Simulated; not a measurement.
# NiHgH3: a trial structure relaxed, part 3 of 3

Aim: relax NiHgH3 from this start, cubic perovskite type (Pm-3m, No. 221), and see where it ends.

DFT PBE, scalar-relativistic, plane waves, PAW. Earlier steps stand in the parts before.

## (7) Full relaxation (the lower structure)

Contents of input.yaml:

```yaml
crystal:
  lattice:
    - [-1.4349749448, 2.1376758701, 4.6101856239]
    - [1.4349749448, -2.1376758701, 4.6101856239]
    - [1.4349749448, 2.1376758701, -4.6101856239]
  atoms:
    - { symbol: Ni, position: [0.0970681225, 0.0970681225, 0.0] }
    - { symbol: Hg, position: [0.5210664068, 0.5210664068, 0.0] }
    - { symbol: H, position: [0.2628320397, 0.2628320397, 0.0] }
    - { symbol: H, position: [0.1864901058, 0.6864901058, 0.5] }
    - { symbol: H, position: [0.9327281927, 0.9327281927, 0.0] }
basis:
  ecutwfc: 420
kpoints:
  mp_grid: { grid: [16, 16, 16] }
hamiltonian:
  xc: pbe
scf:
  occupations: { method: gaussian, width: 0.1 }
output:
  forces: true
  stress: true
  eigenvalues: true
relax:
  adjacent_minimum: "off"
  f_tol: 0.01
  max_steps: 80
  cell: { stress_tol: 0.05 }
```

On the command line:

```console
dft run input.yaml --threads 1 --pin off --max-ram 2560MiB --backend cpu --events-out ev --progress --plain --runs-dir out
```

Standard output:

```text
Warning: RAYON_NUM_THREADS=1 ignored (pool sized by the plan → 1); use --threads N
basis.fft_grid_basis auto: the FFT boxes are laid along the combinations [[1, 0, 1], [0, 1, 1], [0, 0, 1]] of the cell's own vectors, 4.275, 2.870 and 5.280 Å long. The dense box has 30×20×36 points. Along the cell's own vectors, as sized, it would have 36×36×36, 2.16 times as many. Of the 4 symmetry operations that the crystal satisfies within crystal.symmetry.tolerance (time reversal apart; of a slab, those that keep its plane) the dense box along the cell's own vectors carries 4, and the one as laid loses 3 of those. basis.fft_grid_basis: typed keeps the cell's own vectors: state it where this run's energies or levels are differenced outside the engine with another run's, or held beside a run that keeps those vectors.
Engine: dft, x86_64-unknown-linux-gnu
Pseudopotentials: kind: paw
Pseudopotential: Ni, paw, valence charge 18, recommended cutoff 420 eV (normal), Ni.paw
Pseudopotential: Hg, paw, valence charge 20, recommended cutoff 420 eV (normal), Hg.paw
Pseudopotential: H, paw, valence charge 1, recommended cutoff 420 eV (normal), H.paw
Functional definition: PBE
  parameter kappa = 0.804
  parameter beta = 0.06672455060314922
  exchange = pbe_x(kappa = kappa, mu = beta*pi^2/3)
  correlation = pbe_c(beta = beta)
Crystal: 5 atoms, lattice volume = 56.567 Å³
Basis set: ecut = 420 eV, 1101 PW (Γ), FFT grids on a1+a3, a2+a3, a3, exchange–correlation on 60×40×72 points (8 copies of the dense FFT grid, shifted against one another)
Bands: 26, of which v1, the nominal top of the filled ones, is band 21 counted from 1 (20 counted from 0)
Symmetry: 4 space group operations
Space group: Imm2 (ITA 44), of the structure as read, at distance tolerance 3.8e-5 Å
k-points: 621 of 4096 (time reversal used)
Non-local potential: Ni, projectors of the file, l = 0: 3, l = 1: 2, l = 2: 3, l = 3: 1
Non-local potential: Hg, projectors of the file, l = 0: 3, l = 1: 2, l = 2: 2, l = 3: 1
Non-local potential: H, projectors of the file, l = 0: 2, l = 1: 1
PAW form: soft (Blöchl's): semilocal exchange-correlation on the pseudo side does not see the compensation charge
PAW one-centre angular grid: Ni, 590 points (default); XC on 64 Gauss nodes
PAW one-centre angular grid: Hg, 590 points (default); XC on 64 Gauss nodes
PAW one-centre angular grid: H, 110 points (default); XC on 64 Gauss nodes
Initial density: superposition of atomic densities (neutral atoms: chi_scale 0, normalization atom), corrected by the library's trained network
Initial wavefunctions: pseudopotential atomic-orbital guess
Functional: x = pbe(κ = 0.804, μ = 0.2195149727645171), c = pbe(β = 0.06672455060314922)
SCF iter   1: F=—  HF=-19699.503913 eV  |F-HF|=—  |Δ(HF+E_count)|=         —  Δρ=1.09e-2  dr2=4.34e-2  ethr=1.77e-3  ⟨swp⟩=5.9  Hψ=65832  notcnv=0
preconditioner: auto → LDOS  [metal: Δε(μ)=0.009 eV  Ē_g=10.183 eV  σ=0.100 eV  W_gap=0.05  n_scr=14 (ndim 8)  ℏωp=24.7 eV  f_vac=0.156  D(μ)=1.03/eV (n_scr^D=6)  β→1.0]
SCF iter   2: F=—  HF=-19699.504677 eV  |F-HF|=—  |Δ(HF+E_count)|=   7.64e-4  Δρ=1.02e-2  dr2=3.61e-2  ethr=1.06e-4  ⟨swp⟩=2.1  Hψ=30407  notcnv=0  defer=737
SCF iter   3: F=—  HF=-19699.500191 eV  |F-HF|=—  |Δ(HF+E_count)|=   4.49e-3  Δρ=4.12e-3  dr2=6.33e-3  ethr=8.80e-5  ⟨swp⟩=2.0  Hψ=21753  notcnv=0  defer=737
SCF iter   4: F=—  HF=-19699.499525 eV  |F-HF|=—  |Δ(HF+E_count)|=   6.67e-4  Δρ=9.45e-4  dr2=4.37e-4  ethr=1.54e-5  ⟨swp⟩=1.8  Hψ=16518  notcnv=0  defer=737
SCF iter   5: F=—  HF=-19699.499492 eV  |F-HF|=—  |Δ(HF+E_count)|=   3.22e-5  Δρ=2.07e-4  dr2=1.91e-5  ethr=1.07e-6  ⟨swp⟩=2.0  Hψ=19831  notcnv=0  defer=737
SCF iter   6: F=—  HF=-19699.499489 eV  |F-HF|=—  |Δ(HF+E_count)|=   2.99e-6  Δρ=5.42e-5  dr2=1.13e-6  ethr=4.65e-8  ⟨swp⟩=2.1  Hψ=20168  notcnv=0  defer=734
SCF iter   7: F=-19699.499490 eV  HF=-19699.499490 eV  |F-HF|=2.08e-8  |Δ(HF+E_count)|=   2.97e-7  Δρ=1.18e-5  dr2=5.07e-8  ethr=2.44e-10  ⟨swp⟩=7.4  Hψ=79170  notcnv=0
SCF 1 converged in 7 iterations: F = -19699.499490 eV  dr2 = 5.07e-8
relax step   1: F+E_penalty+E_count = -19699.49948959 eV  Δ(F+E_penalty+E_count) = +0.000e0 eV  max|allowed force component| = 6.016e-2 eV/Å  Δτ_max = 0.0000 Å  P = +0.223 GPa  Ω = 56.567 Å³  (7 SCF iters, dr2 threshold 1.00e-7 eV, accepted)
Crystal: 5 atoms, lattice volume = 56.671 Å³
Basis set: ecut = 420 eV, 1109 PW (Γ), FFT grids on a1+a3, a2+a3, a3, exchange–correlation on 60×40×72 points (8 copies of the dense FFT grid, shifted against one another)
Initial density: handed on by an earlier stage of this run
Initial wavefunctions: those handed on with the density
iter 1 solved again at ethr=1.46e-6 eV; its pass at ethr=3.10e-3 eV (dr2=5.97e-4 eV) is discarded
SCF iter   1: F=—  HF=-19699.503572 eV  |F-HF|=—  |Δ(HF+E_count)|=         —  Δρ=1.17e-3  dr2=6.03e-4  ethr=1.46e-6  ⟨swp⟩=2.4  Hψ=93936  notcnv=0
preconditioner: auto → LDOS  [metal: Δε(μ)=0.001 eV  Ē_g=10.173 eV  σ=0.100 eV  W_gap=0.01  n_scr=14 (ndim 8)  ℏωp=24.7 eV  f_vac=0.157  D(μ)=1.10/eV (n_scr^D=6)  β→1.0]
SCF iter   2: F=—  HF=-19699.503526 eV  |F-HF|=—  |Δ(HF+E_count)|=   4.57e-5  Δρ=7.31e-4  dr2=2.80e-4  ethr=1.46e-6  ⟨swp⟩=2.1  Hψ=23962  notcnv=0
SCF iter   3: F=—  HF=-19699.503460 eV  |F-HF|=—  |Δ(HF+E_count)|=   6.68e-5  Δρ=3.62e-4  dr2=5.15e-5  ethr=6.82e-7  ⟨swp⟩=2.0  Hψ=25377  notcnv=0
SCF iter   4: F=—  HF=-19699.503451 eV  |F-HF|=—  |Δ(HF+E_count)|=   8.57e-6  Δρ=1.39e-4  dr2=8.68e-6  ethr=1.26e-7  ⟨swp⟩=2.5  Hψ=25666  notcnv=0
SCF iter   5: F=-19699.503449 eV  HF=-19699.503450 eV  |F-HF|=2.95e-7  |Δ(HF+E_count)|=   1.42e-6  Δρ=3.03e-5  dr2=4.38e-7  ethr=1.22e-9  ⟨swp⟩=4.2  Hψ=80245  notcnv=0
SCF 2 converged in 5 iterations: F = -19699.503449 eV  dr2 = 4.38e-7
relax step   2: F+E_penalty+E_count = -19699.50344928 eV  Δ(F+E_penalty+E_count) = -3.960e-3 eV  max|allowed force component| = 3.541e-2 eV/Å  Δτ_max = 0.0155 Å  P = +0.080 GPa  Ω = 56.671 Å³  energy of the carried Pulay correction = -8.698e-5 eV  (5 SCF iters, dr2 threshold 5.00e-7 eV, accepted)
Crystal: 5 atoms, lattice volume = 56.971 Å³
Basis set: ecut = 420 eV, 1121 PW (Γ), FFT grids on a1+a3, a2+a3, a3, exchange–correlation on 60×40×72 points (8 copies of the dense FFT grid, shifted against one another)
iter 1 solved again at ethr=9.95e-6 eV; its pass at ethr=3.10e-3 eV (dr2=4.08e-3 eV) is discarded
SCF iter   1: F=—  HF=-19699.507144 eV  |F-HF|=—  |Δ(HF+E_count)|=         —  Δρ=2.95e-3  dr2=4.08e-3  ethr=9.95e-6  ⟨swp⟩=1.8  Hψ=96564  notcnv=0
preconditioner: auto → LDOS  [metal: Δε(μ)=0.002 eV  Ē_g=10.166 eV  σ=0.100 eV  W_gap=0.01  n_scr=14 (ndim 8)  ℏωp=24.6 eV  f_vac=0.161  D(μ)=1.17/eV (n_scr^D=6)  β→1.0]
SCF iter   2: F=—  HF=-19699.506777 eV  |F-HF|=—  |Δ(HF+E_count)|=   3.67e-4  Δρ=1.31e-3  dr2=1.18e-3  ethr=9.95e-6  ⟨swp⟩=2.1  Hψ=23589  notcnv=0
SCF iter   3: F=—  HF=-19699.506460 eV  |F-HF|=—  |Δ(HF+E_count)|=   3.16e-4  Δρ=3.73e-4  dr2=1.38e-4  ethr=2.89e-6  ⟨swp⟩=2.0  Hψ=23890  notcnv=0
SCF iter   4: F=—  HF=-19699.506436 eV  |F-HF|=—  |Δ(HF+E_count)|=   2.43e-5  Δρ=2.98e-4  dr2=3.70e-5  ethr=3.37e-7  ⟨swp⟩=2.0  Hψ=25139  notcnv=0
SCF iter   5: F=—  HF=-19699.506431 eV  |F-HF|=—  |Δ(HF+E_count)|=   4.67e-6  Δρ=4.15e-5  dr2=7.02e-7  ethr=9.02e-8  ⟨swp⟩=2.0  Hψ=19810  notcnv=0
SCF iter   6: F=-19699.506432 eV  HF=-19699.506432 eV  |F-HF|=1.16e-7  |Δ(HF+E_count)|=   2.47e-7  Δρ=2.03e-5  dr2=2.01e-7  ethr=1.07e-9  ⟨swp⟩=6.8  Hψ=74394  notcnv=0
SCF 3 converged in 6 iterations: F = -19699.506432 eV  dr2 = 2.01e-7
relax step   3: F+E_penalty+E_count = -19699.50643151 eV  Δ(F+E_penalty+E_count) = -2.982e-3 eV  max|allowed force component| = 6.188e-2 eV/Å  Δτ_max = 0.0170 Å  P = +0.063 GPa  Ω = 56.971 Å³  energy of the carried Pulay correction = -3.381e-4 eV  (6 SCF iters, dr2 threshold 4.39e-7 eV, accepted)
[... 12 lines left out ...]
relax step   4: F+E_penalty+E_count = -19699.50779273 eV  Δ(F+E_penalty+E_count) = -1.361e-3 eV  max|allowed force component| = 7.044e-2 eV/Å  Δτ_max = 0.0468 Å  P = -0.084 GPa  Ω = 57.576 Å³  energy of the carried Pulay correction = -8.400e-4 eV  (7 SCF iters, dr2 threshold 2.39e-7 eV, accepted)
[... 11 lines left out ...]
relax step   5: F+E_penalty+E_count = -19699.50823888 eV  Δ(F+E_penalty+E_count) = -4.461e-4 eV  max|allowed force component| = 2.370e-2 eV/Å  Δτ_max = 0.0181 Å  P = +0.107 GPa  Ω = 57.779 Å³  energy of the carried Pulay correction = -1.008e-3 eV  (7 SCF iters, dr2 threshold 3.10e-7 eV, accepted)
[... 10 lines left out ...]
relax step   6: F+E_penalty+E_count = -19699.50831004 eV  Δ(F+E_penalty+E_count) = -7.117e-5 eV  max|allowed force component| = 2.796e-2 eV/Å  Δτ_max = 0.0076 Å  P = -0.052 GPa  Ω = 58.088 Å³  energy of the carried Pulay correction = -1.261e-3 eV  (6 SCF iters, dr2 threshold 1.53e-7 eV, accepted)
[... 9 lines left out ...]
relax step   7: F+E_penalty+E_count = -19699.50834863 eV  Δ(F+E_penalty+E_count) = -3.859e-5 eV  max|allowed force component| = 1.126e-2 eV/Å  Δτ_max = 0.0042 Å  P = +0.048 GPa  Ω = 58.159 Å³  energy of the carried Pulay correction = -1.319e-3 eV  (5 SCF iters, dr2 threshold 9.10e-8 eV, accepted)
[... 11 lines left out ...]
relax step   8: F+E_penalty+E_count = -19699.50824256 eV  Δ(F+E_penalty+E_count) = +1.061e-4 eV  max|allowed force component| = 3.155e-3 eV/Å  Δτ_max = 0.0038 Å  P = -0.005 GPa  Ω = 58.323 Å³  energy of the carried Pulay correction = -1.453e-3 eV  (6 SCF iters, dr2 threshold 1.59e-8 eV, accepted)
Basis set: ecut = 420 eV, 1133 PW (Γ), FFT grids on a1+a3, a2+a3, a3, exchange–correlation on 60×40×80 points (8 copies of the dense FFT grid, shifted against one another)
Initial wavefunctions: pseudopotential atomic-orbital guess (no wavefunctions were taken with the density)
iter 1 solved again at ethr=1.74e-7 eV; its pass at ethr=3.10e-3 eV (dr2=7.13e-5 eV) is discarded
SCF iter   1: F=—  HF=-19699.503518 eV  |F-HF|=—  |Δ(HF+E_count)|=         —  Δρ=5.97e-4  dr2=8.38e-6  ethr=1.74e-7  ⟨swp⟩=3.0  Hψ=106822  notcnv=0
preconditioner: auto → LDOS  [metal: Δε(μ)=0.007 eV  Ē_g=10.120 eV  σ=0.100 eV  W_gap=0.04  n_scr=14 (ndim 8)  ℏωp=24.3 eV  f_vac=0.176  D(μ)=1.00/eV (n_scr^D=6)  β→1.0]
SCF iter   2: F=—  HF=-19699.509818 eV  |F-HF|=—  |Δ(HF+E_count)|=   6.30e-3  Δρ=2.49e-4  dr2=3.03e-5  ethr=2.04e-8  ⟨swp⟩=2.2  Hψ=25037  notcnv=0
SCF iter   3: F=—  HF=-19699.509817 eV  |F-HF|=—  |Δ(HF+E_count)|=   1.03e-6  Δρ=1.16e-4  dr2=4.33e-6  ethr=2.04e-8  ⟨swp⟩=2.0  Hψ=27659  notcnv=0
SCF iter   4: F=—  HF=-19699.509817 eV  |F-HF|=—  |Δ(HF+E_count)|=   2.68e-7  Δρ=5.39e-5  dr2=1.24e-6  ethr=1.06e-8  ⟨swp⟩=2.2  Hψ=26750  notcnv=0
SCF iter   5: F=—  HF=-19699.509816 eV  |F-HF|=—  |Δ(HF+E_count)|=   9.50e-7  Δρ=2.18e-5  dr2=2.34e-7  ethr=3.03e-9  ⟨swp⟩=1.0  Hψ=16146  notcnv=0
SCF iter   6: F=—  HF=-19699.509816 eV  |F-HF|=—  |Δ(HF+E_count)|=   1.21e-7  Δρ=5.63e-6  dr2=1.66e-8  ethr=5.71e-10  ⟨swp⟩=1.1  Hψ=16210  notcnv=0
SCF iter   7: F=—  HF=-19699.509816 eV  |F-HF|=—  |Δ(HF+E_count)|=   9.44e-9  Δρ=5.17e-7  dr2=2.13e-10  ethr=4.05e-11  ⟨swp⟩=1.9  Hψ=17582  notcnv=0
SCF iter   8: F=-19699.509816 eV  HF=-19699.509816 eV  |F-HF|=1.09e-11  |Δ(HF+E_count)|=  2.95e-10  Δρ=1.04e-7  dr2=4.98e-12  ethr=1.00e-12  ⟨swp⟩=5.0  Hψ=59106  notcnv=0
SCF 9 converged in 8 iterations: F = -19699.509816 eV  dr2 = 4.98e-12
relax step   9: F+E_penalty+E_count = -19699.50981624 eV  Δ(F+E_penalty+E_count) = -1.574e-3 eV  max|allowed force component| = 3.097e-3 eV/Å  Δτ_max = 0.0000 Å  P = +0.018 GPa  Ω = 58.323 Å³  stress off target by 3.87e-2 GPa  SCF on the basis re-selected at this cell (its energy is not comparable with the rows above)  (8 SCF iters)
basis re-selected at this cell: Δ(F+E_penalty+E_count) = -1.574e-3 eV, ΔP = +0.023 GPa vs the last step (what re-selecting the basis moved, of the pressure what is left beyond the Pulay correction that the steps carried, after the strain that the cell walked since its last selection, with what the two solves' SCF thresholds leave and, on support functions, any second-order correction that the steps lacked; it is no measure of the basis error at this ecutwfc). The dense FFT grid was sized anew with the basis: this SCF ran on 30×20×40 points, the steps before it on 30×20×36, so part of this shift can come from that change (see relax.cell in the input reference). This SCF's stress stands 3.87e-2 GPa from its target on what of the cell is left free (relax.cell.stress_tol is 5.00e-2 GPa) and its largest allowed force component is 3.10e-3 eV/Å (relax.f_tol is 1.00e-2 eV/Å): within both
SCF converged after 8 iterations
Free energy (F): -19699.509816 eV
Harris-Foulkes:  -19699.509816 eV  (|F-HF|=1.09e-11)
Internal energy: -19699.504838 eV  (E = F + TS)
E sigma→0 (E₀):  -19699.507327 eV
Entropy (-TS):   -0.004978 eV (-0.996 meV/atom)
Fermi energy:    8.392128 eV
--- Per-component energies (eV) ---
  E_band       = -972.039697
  E_kinetic    = 926.093433
  E_local      = -9002.106407  (includes V_loc(G=0)·N_el)
  E_nonlocal   = 710.393099
  E_hartree    = 3883.676359
  E_xc         = -331.755760
  E_vxc        = -405.976649  (∫ρ·V_xc dr)
  E_paw        = -11575.099467  (= ΣΔE_a)
  E_vpaw       = -967.794026  (= ΣTr[D̂ρ^β])
  E_aug_tail   = -0.001787  (compensation charges beyond the density's cutoff)
  E_ewald      = -4310.704308
  E_smearing   = -0.004978  (= −TS)
  E_closure    = -0.000000  (closes the sum)
  Σ components = -19699.509816   (vs F -19699.509816, Δ=0.00e0)
--- Forces (eV/Å), atoms counted from 1 ---
  atom   1  Ni     0.00000000     0.00000000     0.00007040
  atom   2  Hg     0.00000000     0.00000000     0.00072600
  atom   3  H      0.00000000     0.00000000     0.00192878
  atom   4  H      0.00000000     0.00000000     0.00037193
  atom   5  H      0.00000000     0.00000000    -0.00309720
  max |Σ_I F_I| component: 9.05e-8 eV/Å
--- Stress (GPa, compression-positive) ---
       -0.009641       0.000000       0.000000
        0.000000       0.024202       0.000000
        0.000000       0.000000       0.038687
  P = ⅓ Tr σ = 0.0177 GPa (0.177 kbar)
--- Band table (eV; the first three rows and the last of 621) ---
  k-point 0: bands = ["-106.4916", "-94.9839", "-55.6768", "-55.4060", "-55.0745", "-54.9380", "-54.9066", "-54.8976", "-1.1070", "-0.1681", "1.2585", "1.5265", "2.1019", "2.3624", "3.7478", "4.2576", "6.1384", "6.4336", "6.6160", "7.3148", "9.9036", "10.1747", "10.3680", "13.7956", "15.8568", "17.1607"]
  k-point 1: bands = ["-106.4915", "-94.9838", "-55.6767", "-55.4073", "-55.0727", "-54.9427", "-54.9082", "-54.8969", "-0.9932", "-0.0804", "1.2763", "1.5253", "2.0349", "2.2880", "3.7811", "4.2940", "6.1497", "6.4329", "6.6179", "7.2240", "9.3587", "10.3431", "11.0300", "13.8031", "16.1210", "16.7973"]
  k-point 2: bands = ["-106.4910", "-94.9836", "-55.6764", "-55.4109", "-55.0680", "-54.9558", "-54.9120", "-54.8955", "-0.6677", "0.1835", "1.3218", "1.5310", "1.8491", "2.0924", "3.8724", "4.3846", "6.1319", "6.4646", "6.6273", "7.0127", "8.9428", "10.5399", "11.9595", "13.9359", "15.9476", "16.8115"]
  k-point 620: bands = ["-106.4916", "-94.9839", "-55.6768", "-55.4060", "-55.0745", "-54.9380", "-54.9066", "-54.8976", "-0.7436", "-0.1492", "1.5638", "1.6089", "2.1025", "2.3135", "2.3659", "4.2360", "5.7330", "6.4723", "6.6179", "7.3145", "9.3837", "9.9694", "12.8378", "14.7555", "18.6521", "18.8197"]
--- Relaxed structure (8 steps of the walk, 8 accepted, 1 SCFs on fresh bases) ---
  F+E_penalty+E_count = -19699.50981624 eV   max|allowed force component| = 3.097e-3 eV/Å   (the final SCF, on the basis selected at the relaxed cell)
  cell:  # Å, volume = 58.3228 Å³
    - [-1.3937961259131637, 2.216118634026723, 4.720478371107039]
    - [1.3937961259131637, -2.216118634026723, 4.720478371107039]
    - [1.3937961259131637, 2.216118634026723, -4.720478371107039]
  atoms:
    - { symbol: Ni, position: [0.09299747584293731, 0.09299747584293731, -5.100923863071868e-34] }
    - { symbol: Hg, position: [0.5297195702226757, 0.5297195702226757, 4.327530349020298e-34] }
    - { symbol: H, position: [0.25430267812530516, 0.25430267812530516, -1.0323212360996048e-33] }
    - { symbol: H, position: [0.19033100135296535, 0.6903310013529654, 0.49999999999999994] }
    - { symbol: H, position: [0.9328341419561166, 0.9328341419561166, -7.990251627243475e-34] }
```

Wall time 4.9 min (1 thread of AMD EPYC 9R45 (Zen 5), shared host); peak memory 1.1 GiB.

Relaxation path:

```csv
step,E - E(step 1) (eV/cell),largest force component (eV/Å),pressure (GPa),volume (Å³)
1,0.0000,0.0602,0.22,56.57
2,-0.0040,0.0354,0.08,56.67
3,-0.0069,0.0619,0.06,56.97
4,-0.0083,0.0704,-0.08,57.58
5,-0.0087,0.0237,0.11,57.78
6,-0.0088,0.0280,-0.05,58.09
7,-0.0089,0.0113,0.05,58.16
8,-0.0088,0.0032,-0.01,58.32
9,-0.0103,0.0031,0.02,58.32
```

Step 1 is the start. Step 9 repeats the geometry before it on a plane-wave basis chosen anew for that cell, so its energy need not be comparable with the rows above.

Lengths and angles in the start's conventional setting:

|  | before | after | change |
| --- | --- | --- | --- |
| a (Å) | 2.870 | 2.788 | -2.9 % |
| b (Å) | 4.275 | 4.432 | +3.7 % |
| c (Å) | 9.220 | 9.441 | +2.4 % |
| volume (Å³/atom) | 11.31 | 11.66 | +3.1 % |
| shortest distance (Å) | 1.515 | 1.512 | -0.2 % |
| space group (0.01 Å) | Imm2 | Imm2 | same |

The run keeps the 4 symmetry operations of the start, so it could not have lowered the symmetry.

## (8) What came out

The summary covers parts 1 to 3.

Formation energies count from the elements, computed with the same settings in runs not shown here.

```
candidate                                   start  space group at the end  atoms  volume (Å³/atom)  energy above the lowest (meV/atom)  gap on the mesh (eV)  formation energy (eV/atom)  largest moment (μB)
       A'                      from a rattle test                    Imm2      5             11.66                                 0.0                  0.00                      +0.254                 0.00
        A  cubic perovskite type (Pm-3m, No. 221)                   Pm-3m      5             10.56                               746.3                  0.00                      +1.001                 0.55
```

In words: A' (Imm2) is lowest, 746 meV/atom under A. Other structures, not tried here, may lie lower. The lowest formation energy here, +0.25 eV/atom, is positive, so the elements lie lower than the structures tried; another structure of the compound can lie lower. Spin-orbit coupling is left out for Hg. Some metallic runs here have no spin polarisation while others do; where cell and settings agree, the difference is what magnetism gains.
